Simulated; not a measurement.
# SnGe2O3: one candidate of a structure search, part 3 of 4

Aim: relax a trial structure of SnGe2O3 and see where it ends.

DFT PBE, scalar-relativistic, plane waves, PAW. Earlier steps stand in the parts before.

**4. Full relaxation**

The end of the coarse run is made exact in the group found at a tolerance of 0.06 Å and reduced to its primitive cell.

Contents of input.yaml:

```yaml
crystal:
  lattice:
    - [3.7076205594, 0.0, 0.0]
    - [0.0, 3.7076205594, 0.0]
    - [0.0, 0.0, 14.1585637982]
  atoms:
    - { symbol: Sn, position: [0.5, 0.0, 0.2474809692] }
    - { symbol: Sn, position: [0.0, 0.5, 0.7525190308] }
    - { symbol: Ge, position: [0.5, 0.0, 0.9104134931] }
    - { symbol: Ge, position: [0.5, 0.0, 0.5707793788] }
    - { symbol: Ge, position: [0.0, 0.5, 0.0895865069] }
    - { symbol: Ge, position: [0.0, 0.5, 0.4292206212] }
    - { symbol: O, position: [0.0, 0.0, 0.8383983407] }
    - { symbol: O, position: [0.0, 0.0, 0.1616016593] }
    - { symbol: O, position: [0.0, 0.0, 0.5] }
    - { symbol: O, position: [0.5, 0.5, 0.8383983407] }
    - { symbol: O, position: [0.5, 0.5, 0.1616016593] }
    - { symbol: O, position: [0.5, 0.5, 0.5] }
basis:
  ecutwfc: 420
kpoints:
  mp_grid: { grid: [8, 8, 2] }
hamiltonian:
  xc: pbe
scf:
  occupations: { method: gaussian, width: 0.02 }
output:
  forces: true
  stress: true
  eigenvalues: true
  write_density: true
  write_potential: true
  elf: true
  volumetric_format: npy
relax:
  adjacent_minimum: "off"
  f_tol: 0.01
  max_steps: 80
  cell: { stress_tol: 0.05 }
```

On the command line:

```bash
> dft run input.yaml --threads 1 --pin off --max-ram 2560MiB --backend cpu --events-out ev --progress --plain --runs-dir out
```

Output:

```text
Warning: RAYON_NUM_THREADS=1 ignored (pool sized by the plan → 1); use --threads N
Engine: dft, x86_64-unknown-linux-gnu
Pseudopotentials: kind: paw
Pseudopotential: Sn, paw, valence charge 14, recommended cutoff 420 eV (normal), Sn.paw
Pseudopotential: Ge, paw, valence charge 14, recommended cutoff 420 eV (normal), Ge.paw
Pseudopotential: O, paw, valence charge 6, recommended cutoff 420 eV (normal), O.paw
Functional definition: PBE
  parameter kappa = 0.804
  parameter beta = 0.06672455060314922
  exchange = pbe_x(kappa = kappa, mu = beta*pi^2/3)
  correlation = pbe_c(beta = beta)
Crystal: 12 atoms, lattice volume = 194.630 Å³
Basis set: ecut = 420 eV, 3807 PW (Γ), exchange–correlation on 50×50×192 points (8 copies of the dense FFT grid, shifted against one another)
Bands: 72, of which v1, the nominal top of the filled ones, is band 60 counted from 1 (59 counted from 0)
Symmetry: 16 space group operations
Space group: P4/nmm (ITA 129), of the structure as read, at distance tolerance 5.8e-5 Å
k-points: 30 of 128
Non-local potential: Sn, projectors of the file, l = 0: 2, l = 1: 2, l = 2: 2, l = 3: 2
Non-local potential: Ge, projectors of the file, l = 0: 2, l = 1: 2, l = 2: 3, l = 3: 1
Non-local potential: O, projectors of the file, l = 0: 2, l = 1: 2, l = 2: 1
PAW form: soft (Blöchl's): semilocal exchange-correlation on the pseudo side does not see the compensation charge
PAW one-centre angular grid: Sn, 590 points (default); XC on 64 Gauss nodes
PAW one-centre angular grid: Ge, 590 points (default); XC on 64 Gauss nodes
PAW one-centre angular grid: O, 110 points (default); XC on 64 Gauss nodes
Initial density: superposition of atomic densities (neutral atoms: chi_scale 0, normalization atom), corrected by the library's trained network
Initial wavefunctions: pseudopotential atomic-orbital guess
Functional: x = pbe(κ = 0.804, μ = 0.2195149727645171), c = pbe(β = 0.06672455060314922)
SCF iter   1: F=—  HF=-32631.455421 eV  |F-HF|=—  |Δ(HF+E_count)|=         —  Δρ=2.64e-3  dr2=5.33e-2  ethr=1.77e-3  ⟨swp⟩=6.2  Hψ=8302  notcnv=0  defer=4
preconditioner: auto → Resta (q_TF=auto, 2.517 Å⁻¹)  ε∞=3.3  [insulator: Δε(μ)=1.081 eV  Ē_g=19.377 eV  σ=0.020 eV  W_gap=1.00  n_scr=58 (ndim 8)  ℏωp=29.2 eV  f_vac=0.034  D(μ)=0.00/eV (n_scr^D=0)  ε∞_Penn≈3.3]
SCF iter   2: F=—  HF=-32631.445924 eV  |F-HF|=—  |Δ(HF+E_count)|=   9.50e-3  Δρ=1.57e-3  dr2=4.88e-3  ethr=4.44e-5  ⟨swp⟩=3.5  Hψ=4054  notcnv=0  defer=170
SCF iter   3: F=—  HF=-32631.446241 eV  |F-HF|=—  |Δ(HF+E_count)|=   3.17e-4  Δρ=8.81e-4  dr2=1.22e-3  ethr=4.07e-6  ⟨swp⟩=2.0  Hψ=3717  notcnv=0  defer=170
SCF iter   4: F=—  HF=-32631.446379 eV  |F-HF|=—  |Δ(HF+E_count)|=   1.38e-4  Δρ=3.90e-4  dr2=2.60e-4  ethr=1.02e-6  ⟨swp⟩=2.0  Hψ=2890  notcnv=0  defer=170
SCF iter   5: F=—  HF=-32631.446449 eV  |F-HF|=—  |Δ(HF+E_count)|=   7.04e-5  Δρ=1.12e-4  dr2=2.68e-5  ethr=2.17e-7  ⟨swp⟩=2.0  Hψ=2866  notcnv=0  defer=170
SCF iter   6: F=—  HF=-32631.446450 eV  |F-HF|=—  |Δ(HF+E_count)|=   9.39e-7  Δρ=4.76e-5  dr2=3.75e-6  ethr=2.23e-8  ⟨swp⟩=2.0  Hψ=3496  notcnv=0  defer=170
SCF iter   7: F=—  HF=-32631.446453 eV  |F-HF|=—  |Δ(HF+E_count)|=   3.25e-6  Δρ=2.49e-5  dr2=9.26e-7  ethr=3.13e-9  ⟨swp⟩=2.0  Hψ=2839  notcnv=0  defer=170
SCF iter   8: F=—  HF=-32631.446454 eV  |F-HF|=—  |Δ(HF+E_count)|=   4.92e-7  Δρ=7.40e-6  dr2=1.12e-7  ethr=7.71e-10  ⟨swp⟩=2.0  Hψ=2833  notcnv=0  defer=170
SCF iter   9: F=-32631.446454 eV  HF=-32631.446454 eV  |F-HF|=7.80e-9  |Δ(HF+E_count)|=   1.01e-7  Δρ=1.77e-6  dr2=5.61e-9  ethr=8.33e-11  ⟨swp⟩=13.5  Hψ=14219  notcnv=0
SCF 1 converged in 9 iterations: F = -32631.446454 eV  dr2 = 5.61e-9
relax step   1: F+E_penalty+E_count = -32631.44645399 eV  Δ(F+E_penalty+E_count) = +0.000e0 eV  max|allowed force component| = 3.141e-2 eV/Å  Δτ_max = 0.0000 Å  P = +0.171 GPa  Ω = 194.630 Å³  (9 SCF iters, dr2 threshold 1.00e-7 eV, accepted)
Crystal: 12 atoms, lattice volume = 196.446 Å³
Basis set: ecut = 420 eV, 3855 PW (Γ), exchange–correlation on 50×50×192 points (8 copies of the dense FFT grid, shifted against one another)
Initial density: handed on by an earlier stage of this run
Initial wavefunctions: those handed on with the density
iter 1 solved again at ethr=2.46e-6 eV; its pass at ethr=3.10e-3 eV (dr2=2.96e-3 eV) is discarded
SCF iter   1: F=—  HF=-32631.442136 eV  |F-HF|=—  |Δ(HF+E_count)|=         —  Δρ=1.57e-3  dr2=2.88e-3  ethr=2.46e-6  ⟨swp⟩=3.1  Hψ=9422  notcnv=0
preconditioner: auto → Resta (q_TF=auto, 2.513 Å⁻¹)  ε∞=3.2  [insulator: Δε(μ)=1.176 eV  Ē_g=19.393 eV  σ=0.020 eV  W_gap=1.00  n_scr=58 (ndim 8)  ℏωp=29.0 eV  f_vac=0.034  D(μ)=0.00/eV (n_scr^D=0)  ε∞_Penn≈3.2]
SCF iter   2: F=—  HF=-32631.441777 eV  |F-HF|=—  |Δ(HF+E_count)|=   3.60e-4  Δρ=8.08e-4  dr2=6.13e-4  ethr=2.40e-6  ⟨swp⟩=2.4  Hψ=3465  notcnv=0
SCF iter   3: F=—  HF=-32631.441809 eV  |F-HF|=—  |Δ(HF+E_count)|=   3.23e-5  Δρ=3.11e-4  dr2=1.67e-4  ethr=5.11e-7  ⟨swp⟩=2.1  Hψ=3645  notcnv=0
SCF iter   4: F=—  HF=-32631.441788 eV  |F-HF|=—  |Δ(HF+E_count)|=   2.08e-5  Δρ=8.41e-5  dr2=1.31e-5  ethr=1.39e-7  ⟨swp⟩=2.0  Hψ=3057  notcnv=0
SCF iter   5: F=—  HF=-32631.441793 eV  |F-HF|=—  |Δ(HF+E_count)|=   4.49e-6  Δρ=3.90e-5  dr2=3.44e-6  ethr=1.09e-8  ⟨swp⟩=2.0  Hψ=3616  notcnv=0
SCF iter   6: F=—  HF=-32631.441792 eV  |F-HF|=—  |Δ(HF+E_count)|=   1.49e-7  Δρ=1.19e-5  dr2=2.78e-7  ethr=2.87e-9  ⟨swp⟩=2.0  Hψ=3674  notcnv=0
SCF iter   7: F=-32631.441793 eV  HF=-32631.441793 eV  |F-HF|=4.88e-9  |Δ(HF+E_count)|=   9.27e-8  Δρ=6.22e-6  dr2=6.65e-8  ethr=8.11e-11  ⟨swp⟩=11.2  Hψ=14307  notcnv=0
SCF 2 converged in 7 iterations: F = -32631.441793 eV  dr2 = 6.65e-8
relax step   2: F+E_penalty+E_count = -32631.44179257 eV  Δ(F+E_penalty+E_count) = +4.661e-3 eV  max|allowed force component| = 5.063e-2 eV/Å  Δτ_max = 0.0215 Å  P = +0.054 GPa  Ω = 196.446 Å³  energy of the carried Pulay correction = -4.940e-3 eV  (7 SCF iters, dr2 threshold 9.73e-8 eV, accepted)
Crystal: 12 atoms, lattice volume = 195.935 Å³
iter 1 solved again at ethr=5.71e-7 eV; its pass at ethr=3.10e-3 eV (dr2=6.85e-4 eV) is discarded
SCF iter   1: F=—  HF=-32631.443753 eV  |F-HF|=—  |Δ(HF+E_count)|=         —  Δρ=8.48e-4  dr2=6.69e-4  ethr=5.71e-7  ⟨swp⟩=2.3  Hψ=8242  notcnv=0
preconditioner: auto → Resta (q_TF=auto, 2.514 Å⁻¹)  ε∞=3.2  [insulator: Δε(μ)=1.133 eV  Ē_g=19.375 eV  σ=0.020 eV  W_gap=1.00  n_scr=58 (ndim 8)  ℏωp=29.1 eV  f_vac=0.032  D(μ)=0.00/eV (n_scr^D=0)  ε∞_Penn≈3.2]
SCF iter   2: F=—  HF=-32631.443689 eV  |F-HF|=—  |Δ(HF+E_count)|=   6.35e-5  Δρ=4.37e-4  dr2=1.51e-4  ethr=5.58e-7  ⟨swp⟩=2.3  Hψ=3187  notcnv=0
SCF iter   3: F=—  HF=-32631.443697 eV  |F-HF|=—  |Δ(HF+E_count)|=   8.03e-6  Δρ=1.50e-4  dr2=3.79e-5  ethr=1.26e-7  ⟨swp⟩=2.0  Hψ=3604  notcnv=0
SCF iter   4: F=—  HF=-32631.443692 eV  |F-HF|=—  |Δ(HF+E_count)|=   4.79e-6  Δρ=4.18e-5  dr2=3.40e-6  ethr=3.16e-8  ⟨swp⟩=2.0  Hψ=3040  notcnv=0
SCF iter   5: F=—  HF=-32631.443693 eV  |F-HF|=—  |Δ(HF+E_count)|=   2.46e-7  Δρ=1.91e-5  dr2=7.47e-7  ethr=2.83e-9  ⟨swp⟩=2.0  Hψ=3218  notcnv=0
SCF iter   6: F=-32631.443693 eV  HF=-32631.443693 eV  |F-HF|=5.72e-9  |Δ(HF+E_count)|=   2.68e-8  Δρ=5.97e-6  dr2=7.91e-8  ethr=1.34e-10  ⟨swp⟩=8.7  Hψ=15250  notcnv=0
SCF 3 converged in 6 iterations: F = -32631.443693 eV  dr2 = 7.91e-8
relax step   3: F+E_penalty+E_count = -32631.44369257 eV  Δ(F+E_penalty+E_count) = -1.900e-3 eV  max|allowed force component| = 1.320e-2 eV/Å  Δτ_max = 0.0115 Å  P = -0.011 GPa  Ω = 195.935 Å³  energy of the carried Pulay correction = -3.555e-3 eV  (6 SCF iters, dr2 threshold 1.60e-7 eV, accepted)
[... 11 lines left out ...]
relax step   4: F+E_penalty+E_count = -32631.44385636 eV  Δ(F+E_penalty+E_count) = -1.638e-4 eV  max|allowed force component| = 6.740e-3 eV/Å  Δτ_max = 0.0037 Å  P = +0.000 GPa  Ω = 195.878 Å³  energy of the carried Pulay correction = -3.401e-3 eV  (7 SCF iters, dr2 threshold 1.09e-8 eV, accepted)
Initial wavefunctions: pseudopotential atomic-orbital guess (no wavefunctions were taken with the density)
iter 1 solved again at ethr=1.07e-7 eV; its pass at ethr=3.10e-3 eV (dr2=1.29e-4 eV) is discarded
SCF iter   1: F=—  HF=-32631.443460 eV  |F-HF|=—  |Δ(HF+E_count)|=         —  Δρ=3.31e-4  dr2=5.55e-6  ethr=1.07e-7  ⟨swp⟩=3.0  Hψ=13783  notcnv=0
preconditioner: auto → Resta (q_TF=auto, 2.514 Å⁻¹)  ε∞=3.2  [insulator: Δε(μ)=1.134 eV  Ē_g=19.381 eV  σ=0.020 eV  W_gap=1.00  n_scr=58 (ndim 8)  ℏωp=29.1 eV  f_vac=0.032  D(μ)=0.00/eV (n_scr^D=0)  ε∞_Penn≈3.2]
SCF iter   2: F=—  HF=-32631.446281 eV  |F-HF|=—  |Δ(HF+E_count)|=   2.82e-3  Δρ=1.67e-4  dr2=1.70e-6  ethr=4.62e-9  ⟨swp⟩=2.0  Hψ=2885  notcnv=0
SCF iter   3: F=—  HF=-32631.447125 eV  |F-HF|=—  |Δ(HF+E_count)|=   8.45e-4  Δρ=5.75e-5  dr2=2.91e-7  ethr=1.42e-9  ⟨swp⟩=2.0  Hψ=2869  notcnv=0
SCF iter   4: F=—  HF=-32631.447235 eV  |F-HF|=—  |Δ(HF+E_count)|=   1.09e-4  Δρ=2.02e-6  dr2=4.91e-9  ethr=2.43e-10  ⟨swp⟩=2.0  Hψ=3006  notcnv=0
SCF iter   5: F=—  HF=-32631.447235 eV  |F-HF|=—  |Δ(HF+E_count)|=   4.17e-8  Δρ=1.41e-6  dr2=4.30e-9  ethr=4.09e-12  ⟨swp⟩=2.0  Hψ=3940  notcnv=0
SCF iter   6: F=—  HF=-32631.447235 eV  |F-HF|=—  |Δ(HF+E_count)|=  5.09e-11  Δρ=3.97e-7  dr2=4.00e-10  ethr=3.59e-12  ⟨swp⟩=2.0  Hψ=2981  notcnv=0
SCF iter   7: F=-32631.447235 eV  HF=-32631.447235 eV  |F-HF|=6.55e-11  |Δ(HF+E_count)|=  5.02e-10  Δρ=1.49e-7  dr2=6.12e-11  ethr=1.00e-12  ⟨swp⟩=6.5  Hψ=9544  notcnv=0
SCF 5 converged in 7 iterations: F = -32631.447235 eV  dr2 = 6.12e-11
relax step   5: F+E_penalty+E_count = -32631.44723461 eV  Δ(F+E_penalty+E_count) = -3.378e-3 eV  max|allowed force component| = 7.049e-3 eV/Å  Δτ_max = 0.0000 Å  P = +0.027 GPa  Ω = 195.878 Å³  stress off target by 3.20e-2 GPa  SCF on the basis re-selected at this cell (its energy is not comparable with the rows above)  (7 SCF iters)
basis re-selected at this cell: Δ(F+E_penalty+E_count) = -3.378e-3 eV, ΔP = +0.027 GPa vs the last step (what re-selecting the basis moved, of the pressure what is left beyond the Pulay correction that the steps carried, after the strain that the cell walked since its last selection, with what the two solves' SCF thresholds leave and, on support functions, any second-order correction that the steps lacked; it is no measure of the basis error at this ecutwfc). This SCF's stress stands 3.20e-2 GPa from its target on what of the cell is left free (relax.cell.stress_tol is 5.00e-2 GPa) and its largest allowed force component is 7.05e-3 eV/Å (relax.f_tol is 1.00e-2 eV/Å): within both
SCF converged after 7 iterations
Free energy (F): -32631.447235 eV
Harris-Foulkes:  -32631.447235 eV  (|F-HF|=6.55e-11)
Internal energy: -32631.447235 eV  (E = F + TS)
E sigma→0 (E₀):  -32631.447235 eV
Fermi energy:    8.602972 eV
--- Per-component energies (eV) ---
  E_band       = -863.002638
  E_kinetic    = 1860.519661
  E_local      = -14265.179841  (includes V_loc(G=0)·N_el)
  E_nonlocal   = 1885.338507
  E_hartree    = 6407.384491
  E_xc         = -1507.209850
  E_vxc        = -1010.840904  (∫ρ·V_xc dr)
  E_paw        = -17285.395867  (= ΣΔE_a)
  E_vpaw       = -2147.624950  (= ΣTr[D̂ρ^β])
  E_aug_tail   = 0.015358  (compensation charges beyond the density's cutoff)
  E_ewald      = -9726.919693
  E_smearing   = -0.000000  (= −TS)
  E_closure    = -0.000000  (closes the sum)
  Σ components = -32631.447235   (vs F -32631.447235, Δ=0.00e0)
--- Forces (eV/Å), atoms counted from 1 ---
  atom   1  Sn     0.00000000     0.00000000    -0.00704933
  atom   2  Sn     0.00000000     0.00000000     0.00704933
  atom   3  Ge     0.00000000     0.00000000     0.00227476
  atom   4  Ge     0.00000000     0.00000000     0.00175781
  atom   5  Ge     0.00000000     0.00000000    -0.00227476
  atom   6  Ge     0.00000000     0.00000000    -0.00175781
  atom   7  O      0.00000000     0.00000000    -0.00311967
  atom   8  O      0.00000000     0.00000000     0.00311967
  atom   9  O      0.00000000     0.00000000     0.00000000
  atom  10  O      0.00000000     0.00000000    -0.00311967
  atom  11  O      0.00000000     0.00000000     0.00311967
  atom  12  O     -0.00000000     0.00000000    -0.00000000
  max |Σ_I F_I| component: 2.22e-16 eV/Å
--- Stress (GPa, compression-positive) ---
        0.025209       0.000000       0.000000
        0.000000       0.025209       0.000000
        0.000000       0.000000       0.031973
  P = ⅓ Tr σ = 0.0275 GPa (0.275 kbar)
--- Band table (eV; the first three rows and the last of 30) ---
  k-point 0: bands = ["-16.5299", "-16.4245", "-16.4138", "-16.4003", "-16.4003", "-16.3943", "-16.3715", "-16.3672", "-16.3672", "-16.3602", "-16.3586", "-16.3571", "-16.2896", "-16.2867", "-16.2759", "-16.2759", "-16.2693", "-16.2693", "-16.2577", "-16.2540", "-13.1508", "-13.1508", "-12.8524", "-12.8524", "-12.8328", "-12.8328", "-12.8328", "-12.8328", "-12.8046", "-12.8043", "-12.0536", "-11.7588", "-11.7424", "-9.4286", "-9.0130", "-9.0116", "-0.7792", "-0.5568", "0.4061", "1.6602", "1.6602", "1.9629", "2.1842", "2.1842", "2.2261", "2.2261", "3.9287", "4.0589", "4.9878", "5.1429", "5.1469", "5.1469", "5.1975", "5.6141", "5.6141", "5.6160", "5.6160", "7.1384", "7.4178", "7.7960", "9.3755", "9.8697", "10.7071", "11.9431", "11.9431", "12.0255", "12.1635", "12.1635", "12.6727", "12.8356", "13.6970", "13.6970"]
  k-point 1: bands = ["-16.5299", "-16.4245", "-16.4138", "-16.4003", "-16.4003", "-16.3943", "-16.3715", "-16.3672", "-16.3672", "-16.3602", "-16.3586", "-16.3571", "-16.2896", "-16.2867", "-16.2759", "-16.2759", "-16.2693", "-16.2693", "-16.2577", "-16.2540", "-13.1508", "-13.1508", "-12.8524", "-12.8524", "-12.8328", "-12.8328", "-12.8328", "-12.8328", "-12.8045", "-12.8043", "-12.0536", "-11.7593", "-11.7419", "-9.4286", "-9.0130", "-9.0116", "-0.8973", "-0.1728", "0.0147", "1.6602", "1.6602", "2.1824", "2.1824", "2.2277", "2.2277", "2.4998", "2.9479", "4.7804", "4.9873", "5.1471", "5.1471", "5.1471", "5.1942", "5.6140", "5.6140", "5.6165", "5.6165", "6.7004", "7.7238", "7.7670", "9.3802", "10.0384", "10.5037", "11.7809", "11.7809", "12.0512", "12.5408", "12.7621", "12.7621", "12.8108", "12.8108", "13.0264"]
  k-point 2: bands = ["-16.5252", "-16.4241", "-16.4146", "-16.4046", "-16.3997", "-16.3901", "-16.3760", "-16.3700", "-16.3675", "-16.3566", "-16.3554", "-16.3539", "-16.2902", "-16.2875", "-16.2796", "-16.2755", "-16.2737", "-16.2694", "-16.2563", "-16.2526", "-13.1413", "-13.1413", "-12.8789", "-12.8786", "-12.8554", "-12.8554", "-12.8322", "-12.8322", "-12.7960", "-12.7957", "-11.9584", "-11.6299", "-11.6141", "-9.5259", "-9.1005", "-9.0985", "-0.7336", "-0.4960", "0.3275", "1.7080", "1.7676", "1.8597", "2.2041", "2.2735", "2.2883", "2.3290", "3.4682", "3.6520", "4.8037", "4.9578", "4.9666", "4.9773", "5.2796", "5.4575", "5.4576", "5.6911", "5.7215", "7.2883", "7.5430", "7.9565", "9.8351", "10.1541", "10.8133", "11.1887", "11.4689", "12.0925", "12.1504", "12.3132", "13.3285", "13.4201", "13.5159", "13.7283"]
  k-point 29: bands = ["-16.4640", "-16.4640", "-16.4141", "-16.4141", "-16.4119", "-16.4119", "-16.3614", "-16.3614", "-16.3515", "-16.3515", "-16.3061", "-16.3061", "-16.2977", "-16.2977", "-16.2972", "-16.2972", "-16.2956", "-16.2956", "-16.2441", "-16.2441", "-13.0610", "-13.0610", "-13.0605", "-13.0605", "-12.8981", "-12.8981", "-12.8488", "-12.8488", "-12.7581", "-12.7581", "-10.5055", "-10.5055", "-9.9992", "-9.9992", "-9.9910", "-9.9910", "-1.5909", "-1.5909", "-1.3777", "-1.3777", "-0.2893", "-0.2893", "3.0430", "3.0430", "3.3318", "3.3318", "3.3787", "3.3787", "5.6711", "5.6711", "6.0481", "6.0481", "6.1382", "6.1382", "6.2517", "6.2517", "6.4653", "6.4653", "6.5631", "6.5631", "9.4516", "9.4516", "9.6979", "9.6979", "11.6378", "11.6378", "12.6326", "12.6326", "13.3522", "13.3522", "13.7573", "13.7573"]
--- Relaxed structure (4 steps of the walk, 4 accepted, 1 SCFs on fresh bases) ---
  F+E_penalty+E_count = -32631.44723461 eV   max|allowed force component| = 7.049e-3 eV/Å   (the final SCF, on the basis selected at the relaxed cell)
  cell:  # Å, volume = 195.8784 Å³
    - [3.711124021031301, 6.257044339095353e-35, 0.0]
    - [6.257044339095353e-35, 3.711124021031301, 0.0]
    - [0.0, 0.0, 14.222490421648198]
  atoms:
    - { symbol: Sn, position: [0.5, -1.244519789580211e-35, 0.24753415448396415] }
    - { symbol: Sn, position: [-2.921916027710061e-35, 0.5, 0.752465845516036] }
    - { symbol: Ge, position: [0.5, 7.03424228893163e-36, 0.9094687624206507] }
    - { symbol: Ge, position: [0.5, -1.56917712599244e-35, 0.5704200155450329] }
    - { symbol: Ge, position: [-1.6232866820611452e-35, 0.5, 0.09053123757934942] }
    - { symbol: Ge, position: [6.655475396450695e-35, 0.5, 0.429579984454967] }
    - { symbol: O, position: [-2.921916027710061e-35, -1.2445197895802112e-35, 0.8379465969143304] }
    - { symbol: O, position: [-2.921916027710061e-35, 1.3527389017176208e-35, 0.16205340308566973] }
    - { symbol: O, position: [7.304790069275152e-35, -2.705477803435241e-36, 0.5] }
    - { symbol: O, position: [0.5, 0.5, 0.8379465969143304] }
    - { symbol: O, position: [0.5, 0.5, 0.16205340308566973] }
    - { symbol: O, position: [0.5, 0.5, 0.5] }
```

It took 2.3 min on 1 thread of Intel Xeon Platinum 8259CL at 2.50GHz (Skylake/Cascade Lake), shared host; peak memory 0.7 GiB.

The steps of the relaxation:

```
step  E - E(step 1) (eV/cell)  largest force component (eV/Å)  pressure (GPa)  volume (Å³)
   1                   0.0000                          0.0314            0.17       194.63
   2                   0.0047                          0.0506            0.05       196.45
   3                   0.0028                          0.0132           -0.01       195.93
   4                   0.0026                          0.0067            0.00       195.88
   5                  -0.0008                          0.0070            0.03       195.88
```

Step 1 is the start. Step 5 repeats the geometry before it on a plane-wave basis chosen anew for that cell, so its energy need not be comparable with the rows above. The walk judges its steps with a correction for the finite basis (Pulay term) that this column leaves out, so accepted steps can climb here and lower ones be refused.

|  | before | after | change |
| --- | --- | --- | --- |
| a (Å) | 3.708 | 3.711 | +0.1 % |
| b (Å) | 3.708 | 3.711 | +0.1 % |
| c (Å) | 14.159 | 14.222 | +0.5 % |
| volume (Å³/atom) | 16.22 | 16.32 | +0.6 % |
| shortest distance (Å) | 2.107 | 2.109 | +0.1 % |
| space group (0.01 Å) | P4/nmm | P4/nmm | same |

Forces and stress were held to the start's 16 operations: a distortion of lower symmetry was not tested.

Density in a lattice plane of the grid's cell (edges 3.71 and 14.22 Å, at 0.000 of the third edge), which holds Sn and Ge and O.

Values in e/Å³, 12 rows by 6 columns:
```
 0.14  0.26  2.33 44.62  2.33  0.26
 7.58  1.82  0.22  0.15  0.22  1.82
 0.15  0.08  0.03  0.01  0.03  0.08
 0.04  0.05  0.11  0.17  0.11  0.05
 0.12  0.23  2.02 34.09  2.02  0.23
 7.66  1.87  0.26  0.26  0.26  1.87
 0.12  0.08  0.03  0.02  0.03  0.08
 0.04  0.07  0.19  0.29  0.19  0.07
 0.15  0.25  3.30 15.77  3.30  0.25
 7.58  1.88  0.23  0.22  0.23  1.88
 0.14  0.10  0.03  0.04  0.03  0.10
 0.03  0.05  0.13  0.24  0.13  0.05
```
Columns run along the first of these edges and rows up along the second, over one cell in 6 and 12 even steps from the bottom left corner. Atoms in the plane (fractional): Sn at (0.50, 0.25), Ge at (0.50, 0.91), Ge at (0.50, 0.57), O at (1.00, 0.84), O at (1.00, 0.16), O at (0.00, 0.50).

ELF in the same plane.

Ten even steps from ' ' (0.00) to '@' (0.90):
```
  --**--**--
##==::  ::==
==%%::::::%%
%%##..  ..##
::..      ..
    ..--..  
  ::%%@@%%::
  ::++..++::
%%++::  ::++
::%%::::::%%
%%**      **
            
  ..##%%##..
  ====--====
::::..  ..::
%%##::::::##
==%%::  ::%%
##==      ==
      ..    
  ..%%@@%%..
```
Columns run along the first of these edges and rows up along the second, over one cell in 6 and 20 even steps from the bottom left corner. Atoms in the plane (fractional): Sn at (0.50, 0.25), Ge at (0.50, 0.91), Ge at (0.50, 0.57), O at (1.00, 0.84), O at (1.00, 0.16), O at (0.00, 0.50).

Both are smooth fields of the valence electrons: close to the nuclei they are not physical.

The highest ELF values outside the cores: 0.90 beside Ge, off the lines to its neighbours, 1.3 Å from Ge; 0.84 in the shell around O, 0.6 Å from O; 0.78 beside Sn, off the lines to its neighbours, 1.4 Å from Sn.

[end of part 3 of 4]
